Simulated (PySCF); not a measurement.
# CH₃FO₂Si: core binding energies at several levels of theory, part 3 of 4

PySCF 2.14.0. Atoms count from 0.

## 7. Core-electron binding energies: HF, X2C

The job: settings as JSON, then the geometry in Å.

```
{"job": {"kind": "xps", "xc": "HF"}, "charge": 0, "multiplicity": 1}
O      1.443357    -1.042104    -0.529617
C      1.489752     0.085072    -0.117105
O      0.412963     0.778966     0.231749
Si    -1.082122    -0.040448     0.082732
F     -2.138197     1.059227     0.609870
H      2.422088     0.670418     0.015669
H     -1.123080    -1.204368     0.993084
H     -1.369845    -0.325922    -1.338829
```

Method: delta-SCF UKS HF, pcX-2 on the ionised atom, pcseg-1 elsewhere, spin-free X2C.

The log of the run:

```text
ground state, core basis on atom 0 (O), 120 functions
  cycle   1  E = -578.34723320  |g| = 8.89e-01
  cycle   2  E = -578.45304185  |g| = 6.16e-01
  cycle   3  E = -578.51545862  |g| = 7.14e-02
  cycle   4  E = -578.51691488  |g| = 3.52e-02
  cycle   5  E = -578.51723285  |g| = 9.16e-03
  cycle   6  E = -578.51728370  |g| = 4.42e-03
  cycle   7  E = -578.51729872  |g| = 1.46e-03
  cycle   8  E = -578.51730018  |g| = 4.16e-04
  E(ground) = -578.51730018 Eh
hole in O 1s of atom 0
  cycle   1  E = -557.92531601  |g| = 2.20e+00
  cycle   2  E = -558.42977769  |g| = 1.19e+00
  cycle   3  E = -558.73342370  |g| = 1.31e-01
  cycle   4  E = -558.73885691  |g| = 4.87e-02
  cycle   5  E = -558.73987308  |g| = 1.79e-02
  cycle   6  E = -558.74018767  |g| = 7.62e-03
  cycle   7  E = -558.74025043  |g| = 2.62e-03
  cycle   8  E = -558.74026225  |g| = 1.23e-03
  cycle   9  E = -558.74026556  |g| = 6.10e-04
  cycle  10  E = -558.74026637  |g| = 3.97e-04
  E(ion) = -558.74026637 Eh   <S^2> = 0.7708   hole on atom = 1.000   binding energy = 538.161 eV
ground state, core basis on atom 1 (C), 120 functions
  cycle   1  E = -578.49640477  |g| = 4.68e-02
  cycle   2  E = -578.49661348  |g| = 2.88e-02
  cycle   3  E = -578.49675379  |g| = 5.05e-03
  cycle   4  E = -578.49675888  |g| = 1.08e-03
  cycle   5  E = -578.49675913  |g| = 3.22e-04
  E(ground) = -578.49675913 Eh
hole in C 1s of atom 1
  cycle   1  E = -567.08278117  |g| = 1.48e+00
  cycle   2  E = -567.34410086  |g| = 8.97e-01
  cycle   3  E = -567.57702923  |g| = 2.26e-01
  cycle   4  E = -567.59501964  |g| = 6.82e-02
  cycle   5  E = -567.59752921  |g| = 2.99e-02
  cycle   6  E = -567.59901475  |g| = 2.75e-02
  cycle   7  E = -567.60085540  |g| = 2.69e-02
  cycle   8  E = -567.59992743  |g| = 2.61e-02
  cycle   9  E = -567.59360601  |g| = 1.71e-02
  cycle  10  E = -567.59313129  |g| = 9.34e-03
  cycle  11  E = -567.59288626  |g| = 5.19e-03
  cycle  12  E = -567.59278590  |g| = 4.32e-03
  cycle  13  E = -567.59276105  |g| = 3.12e-03
  cycle  14  E = -567.59275623  |g| = 1.69e-03
  cycle  15  E = -567.59272073  |g| = 1.96e-03
  cycle  16  E = -567.59257532  |g| = 4.07e-03
  cycle  17  E = -567.59271748  |g| = 1.43e-03
  cycle  18  E = -567.59274168  |g| = 9.22e-04
  cycle  19  E = -567.59276032  |g| = 4.31e-04
  E(ion) = -567.59276032 Eh   <S^2> = 0.9642   hole on atom = 1.000   binding energy = 296.713 eV
ground state, core basis on atom 2 (O), 120 functions
  cycle   1  E = -578.52466385  |g| = 4.13e-02
  cycle   2  E = -578.52482952  |g| = 1.19e-02
  cycle   3  E = -578.52484818  |g| = 7.01e-03
  cycle   4  E = -578.52485639  |g| = 7.76e-04
  cycle   5  E = -578.52485657  |g| = 3.31e-04
  E(ground) = -578.52485657 Eh
hole in O 1s of atom 2
  cycle   1  E = -557.89175408  |g| = 2.21e+00
  cycle   2  E = -558.38193919  |g| = 1.20e+00
  cycle   3  E = -558.69505377  |g| = 1.56e-01
  cycle   4  E = -558.70117466  |g| = 7.61e-02
  cycle   5  E = -558.70331070  |g| = 1.58e-02
  cycle   6  E = -558.70357035  |g| = 6.62e-03
  cycle   7  E = -558.70362501  |g| = 2.64e-03
  cycle   8  E = -558.70363703  |g| = 1.74e-03
  cycle   9  E = -558.70364368  |g| = 1.53e-03
  cycle  10  E = -558.70365216  |g| = 1.42e-03
  cycle  11  E = -558.70367247  |g| = 1.23e-03
  cycle  12  E = -558.70371288  |g| = 7.34e-04
  cycle  13  E = -558.70372507  |g| = 3.62e-04
  E(ion) = -558.70372507 Eh   <S^2> = 0.7783   hole on atom = 1.000   binding energy = 539.360 eV
ground state, core basis on atom 3 (Si), 131 functions
  cycle   1  E = -578.57261421  |g| = 9.20e-02
  cycle   2  E = -578.57322212  |g| = 3.57e-02
  cycle   3  E = -578.57340964  |g| = 1.34e-02
  cycle   4  E = -578.57344302  |g| = 2.01e-03
  cycle   5  E = -578.57344393  |g| = 7.46e-04
  cycle   6  E = -578.57344409  |g| = 1.87e-04
  E(ground) = -578.57344409 Eh
hole in Si 1s of atom 3
  cycle   1  E = -509.54464428  |g| = 4.31e+00
  cycle   2  E = -510.47252235  |g| = 9.87e-01
  cycle   3  E = -510.55878245  |g| = 1.23e-01
  cycle   4  E = -510.56246218  |g| = 5.52e-02
  cycle   5  E = -510.56348732  |g| = 7.83e-03
  cycle   6  E = -510.56353858  |g| = 3.74e-03
  cycle   7  E = -510.56355379  |g| = 2.02e-03
  cycle   8  E = -510.56355911  |g| = 9.61e-04
  cycle   9  E = -510.56356091  |g| = 4.06e-04
  E(ion) = -510.56356091 Eh   <S^2> = 0.7539   hole on atom = 1.000   binding energy = 1850.643 eV
hole in Si 2p of atom 3
  cycle   1  E = -574.26529028  |g| = 1.20e+00
  cycle   2  E = -574.53308788  |g| = 3.92e-01
  cycle   3  E = -574.55823834  |g| = 6.05e-02
  cycle   4  E = -574.55941533  |g| = 2.63e-02
  cycle   5  E = -574.55974498  |g| = 7.23e-03
  cycle   6  E = -574.55981758  |g| = 3.68e-03
  cycle   7  E = -574.55984142  |g| = 1.91e-03
  cycle   8  E = -574.55984687  |g| = 8.36e-04
  cycle   9  E = -574.55984800  |g| = 2.86e-04
  E(ion) = -574.55984800 Eh   <S^2> = 0.7593   hole on atom = 1.002   binding energy = 109.216 eV
  2p3/2 = 109.044 eV   2p1/2 = 109.641 eV
ground state, core basis on atom 4 (F), 120 functions
  cycle   1  E = -578.54561406  |g| = 3.97e-02
  cycle   2  E = -578.54572223  |g| = 9.11e-03
  cycle   3  E = -578.54573263  |g| = 4.73e-03
  cycle   4  E = -578.54573582  |g| = 6.33e-04
  cycle   5  E = -578.54573603  |g| = 2.24e-04
  E(ground) = -578.54573603 Eh
hole in F 1s of atom 4
  cycle   1  E = -552.22723393  |g| = 2.56e+00
  cycle   2  E = -552.89903738  |g| = 1.15e+00
  cycle   3  E = -553.10818078  |g| = 7.56e-02
  cycle   4  E = -553.10951668  |g| = 1.63e-02
  cycle   5  E = -553.10968357  |g| = 6.50e-03
  cycle   6  E = -553.10971018  |g| = 2.82e-03
  cycle   7  E = -553.10971393  |g| = 5.87e-04
  cycle   8  E = -553.10971419  |g| = 2.74e-04
  E(ion) = -553.10971419 Eh   <S^2> = 0.7606   hole on atom = 1.000   binding energy = 692.149 eV
```

Run time: 13 s. Hardware: 1 thread of Arm Neoverse V2, shared host; peak memory 0.46 GiB.

The holes in one table. −ε is the ground-state orbital energy:

| hole | stands for | environment | ΔSCF (eV; 2p as the shell's mean) | −ε (eV) | ⟨S²⟩ |
| --- | --- | --- | --- | --- | --- |
| O1s on O0 | O0 | carbonyl oxygen | 538.16 | 560.3 | 0.771 |
| C1s on C1 | C1 | carbonyl carbon | 296.71 (doubtful) | 310.6 | 0.964 |
| O1s on O2 | O2 | oxygen bonded to C, Si | 539.36 | 561.5 | 0.778 |
| Si1s on Si3 | Si3 | silicon bonded to F, O, 2 H | 1850.64 | 1878.4 | 0.754 |
| Si2p on Si3 | Si3 | silicon bonded to F, O, 2 H | 109.24 | 117.3 | 0.759 |
| F1s on F4 | F4 | fluorine bonded to Si | 692.15 | 716.2 | 0.761 |

Doubtful: the ion did not converge, its hole moved, or its ⟨S²⟩ is well above 0.75.

With the spin-orbit splitting: Si3 2p3/2 109.04, 2p1/2 109.64 eV. The table gives each 2p level as the mean over the whole 2p shell (two parts 2p3/2, one part 2p1/2), which differs a little from the single hole in the log.

## 8. Core holes by ΔSCF: SCAN, X2C

Same as in step 7 but for these lines:

```diff
@@ -1,2 +1,2 @@
-{"job": {"kind": "xps", "xc": "HF"}, "charge": 0, "multiplicity": 1}
+{"job": {"kind": "xps", "basis": "pcX-1"}, "charge": 0, "multiplicity": 1}
 O      1.443357    -1.042104    -0.529617
```

Method: delta-SCF UKS SCAN, pcX-1 on the ionised atom, pcseg-1 elsewhere, spin-free X2C.

The log of the run:

```text
ground state, core basis on atom 0 (O), 99 functions
  cycle   1  E = -580.19921760  |g| = 1.02e+00
  cycle   2  E = -579.52728673  |g| = 2.12e+00
  cycle   3  E = -580.33981915  |g| = 4.45e-01
  cycle   4  E = -580.37647655  |g| = 1.12e-01
  cycle   5  E = -580.37865750  |g| = 2.20e-02
  cycle   6  E = -580.37875017  |g| = 9.82e-03
  cycle   7  E = -580.37876914  |g| = 3.45e-03
  cycle   8  E = -580.37877332  |g| = 1.29e-03
  cycle   9  E = -580.37877210  |g| = 1.64e-04
  E(ground) = -580.41152726 Eh
hole in O 1s of atom 0
  cycle   1  E = -559.76737856  |g| = 2.21e+00
  cycle   2  E = -559.07179018  |g| = 2.30e+00
  cycle   3  E = -560.29928945  |g| = 8.37e-01
  cycle   4  E = -560.43352256  |g| = 6.00e-01
  cycle   5  E = -560.57127162  |g| = 7.45e-02
  cycle   6  E = -560.57278350  |g| = 4.02e-02
  cycle   7  E = -560.57336866  |g| = 1.00e-02
  cycle   8  E = -560.57339374  |g| = 5.30e-03
  cycle   9  E = -560.57340565  |g| = 7.11e-04
  cycle  10  E = -560.57340480  |g| = 2.12e-04
  E(ion) = -560.60867029 Eh   <S^2> = 0.7641   hole on atom = 1.000   binding energy = 538.863 eV
ground state, core basis on atom 1 (C), 99 functions
  cycle   1  E = -580.37487494  |g| = 3.35e-02
  cycle   2  E = -580.37478845  |g| = 3.59e-02
  cycle   3  E = -580.37506070  |g| = 1.01e-02
  cycle   4  E = -580.37506996  |g| = 7.53e-03
  cycle   5  E = -580.37508024  |g| = 2.03e-03
  cycle   6  E = -580.37507995  |g| = 2.08e-04
  E(ground) = -580.41045038 Eh
hole in C 1s of atom 1
  cycle   1  E = -568.97852945  |g| = 1.49e+00
  cycle   2  E = -566.70065291  |g| = 2.40e+00
  cycle   3  E = -569.22506945  |g| = 8.02e-01
  cycle   4  E = -569.34884829  |g| = 6.35e-01
  cycle   5  E = -569.42170229  |g| = 4.58e-01
  cycle   6  E = -569.49807809  |g| = 1.54e-01
  cycle   7  E = -569.50830581  |g| = 1.93e-02
  cycle   8  E = -569.50849527  |g| = 4.62e-03
  cycle   9  E = -569.50850961  |g| = 2.42e-03
  cycle  10  E = -569.50851566  |g| = 1.61e-03
  cycle  11  E = -569.50851766  |g| = 7.40e-04
  cycle  12  E = -569.50851874  |g| = 2.80e-04
  E(ion) = -569.54265516 Eh   <S^2> = 0.7881   hole on atom = 1.000   binding energy = 295.728 eV
ground state, core basis on atom 2 (O), 99 functions
  cycle   1  E = -580.37999907  |g| = 4.75e-02
  cycle   2  E = -580.37901109  |g| = 8.23e-02
  cycle   3  E = -580.38029815  |g| = 2.50e-02
  cycle   4  E = -580.38041347  |g| = 6.22e-03
  cycle   5  E = -580.38042182  |g| = 3.12e-03
  cycle   6  E = -580.38042334  |g| = 2.05e-04
  E(ground) = -580.41305566 Eh
hole in O 1s of atom 2
  cycle   1  E = -559.72368706  |g| = 2.22e+00
  cycle   2  E = -558.67044122  |g| = 2.53e+00
  cycle   3  E = -560.11544900  |g| = 1.02e+00
  cycle   4  E = -560.36964635  |g| = 6.54e-01
  cycle   5  E = -560.53112767  |g| = 9.67e-02
  cycle   6  E = -560.53301894  |g| = 6.25e-02
  cycle   7  E = -560.53427228  |g| = 1.26e-02
  cycle   8  E = -560.53432399  |g| = 3.35e-03
  cycle   9  E = -560.53432872  |g| = 6.29e-04
  cycle  10  E = -560.53432913  |g| = 2.12e-04
  E(ion) = -560.56759409 Eh   <S^2> = 0.7620   hole on atom = 1.000   binding energy = 540.023 eV
ground state, core basis on atom 3 (Si), 111 functions
  cycle   1  E = -580.47705502  |g| = 1.87e-01
  cycle   2  E = -580.47663942  |g| = 7.24e-02
  cycle   3  E = -580.47549913  |g| = 1.01e-01
  cycle   4  E = -580.47728600  |g| = 2.46e-02
  cycle   5  E = -580.47738209  |g| = 9.45e-03
  cycle   6  E = -580.47739873  |g| = 5.55e-04
  cycle   7  E = -580.47739837  |g| = 1.69e-04
  E(ground) = -580.47178443 Eh
hole in Si 1s of atom 3
  cycle   1  E = -511.46654175  |g| = 4.34e+00
  cycle   2  E = -510.99162266  |g| = 2.35e+00
  cycle   3  E = -511.37936556  |g| = 1.50e+00
  cycle   4  E = -512.33428382  |g| = 6.49e-01
  cycle   5  E = -512.41652613  |g| = 4.46e-01
  cycle   6  E = -512.49542704  |g| = 7.79e-02
  cycle   7  E = -512.49716042  |g| = 4.45e-02
  cycle   8  E = -512.49778140  |g| = 1.31e-02
  cycle   9  E = -512.49784802  |g| = 2.85e-03
  cycle  10  E = -512.49784979  |g| = 1.48e-03
  cycle  11  E = -512.49785073  |g| = 2.04e-04
  E(ion) = -512.50105154 Eh   <S^2> = 0.7522   hole on atom = 1.000   binding energy = 1849.578 eV
hole in Si 2p of atom 3
  cycle   1  E = -576.13172560  |g| = 1.22e+00
  cycle   2  E = -575.89833929  |g| = 1.19e+00
  cycle   3  E = -576.30191407  |g| = 5.56e-01
  cycle   4  E = -576.41314615  |g| = 2.29e-01
  cycle   5  E = -576.42722659  |g| = 1.31e-01
  cycle   6  E = -576.43352046  |g| = 3.86e-02
  cycle   7  E = -576.43409586  |g| = 9.52e-03
  cycle   8  E = -576.43412899  |g| = 3.12e-03
  cycle   9  E = -576.43413108  |g| = 1.98e-03
  cycle  10  E = -576.43413238  |g| = 1.90e-04
  E(ion) = -576.43984158 Eh   <S^2> = 0.7517   hole on atom = 1.003   binding energy = 109.715 eV
  2p3/2 = 109.576 eV   2p1/2 = 110.205 eV
ground state, core basis on atom 4 (F), 99 functions
  cycle   1  E = -580.37366082  |g| = 4.60e-02
  cycle   2  E = -580.37375659  |g| = 2.67e-02
  cycle   3  E = -580.37389753  |g| = 1.38e-02
  cycle   4  E = -580.37392607  |g| = 5.62e-03
  cycle   5  E = -580.37392935  |g| = 2.01e-03
  cycle   6  E = -580.37393201  |g| = 6.52e-04
  cycle   7  E = -580.37393130  |g| = 1.07e-04
  E(ground) = -580.41218087 Eh
hole in F 1s of atom 4
  cycle   1  E = -554.02710704  |g| = 2.57e+00
  cycle   2  E = -554.03564269  |g| = 2.04e+00
  cycle   3  E = -554.85959323  |g| = 3.26e-01
  cycle   4  E = -554.81341332  |g| = 4.46e-01
  cycle   5  E = -554.89322969  |g| = 5.57e-02
  cycle   6  E = -554.89431207  |g| = 2.12e-02
  cycle   7  E = -554.89449567  |g| = 7.05e-03
  cycle   8  E = -554.89451314  |g| = 2.37e-03
  cycle   9  E = -554.89451507  |g| = 3.57e-04
  E(ion) = -554.93798898 Eh   <S^2> = 0.7559   hole on atom = 1.000   binding energy = 693.188 eV
```

It took 13 s on 1 thread of Arm Neoverse V2, shared host; peak memory 0.46 GiB.

The holes in one table. −ε is the ground-state orbital energy:

```
       hole  stands for                  environment  ΔSCF (eV; 2p as the shell's mean)  −ε (eV)   ⟨S²⟩
  O1s on O0          O0              carbonyl oxygen                             538.86    516.8  0.764
  C1s on C1          C1              carbonyl carbon                             295.73    277.7  0.788
  O1s on O2          O2       oxygen bonded to C, Si                             540.02    518.0  0.762
Si1s on Si3         Si3  silicon bonded to F, O, 2 H                            1849.58   1795.7  0.752
Si2p on Si3         Si3  silicon bonded to F, O, 2 H                             109.79     98.4  0.752
  F1s on F4          F4        fluorine bonded to Si                             693.19    666.4  0.756
```

With the spin-orbit splitting: Si3 2p3/2 109.58, 2p1/2 110.20 eV. The table gives each 2p level as the mean over the whole 2p shell (two parts 2p3/2, one part 2p1/2), which differs a little from the single hole in the log.

(Part 3 of 4 ends here.)
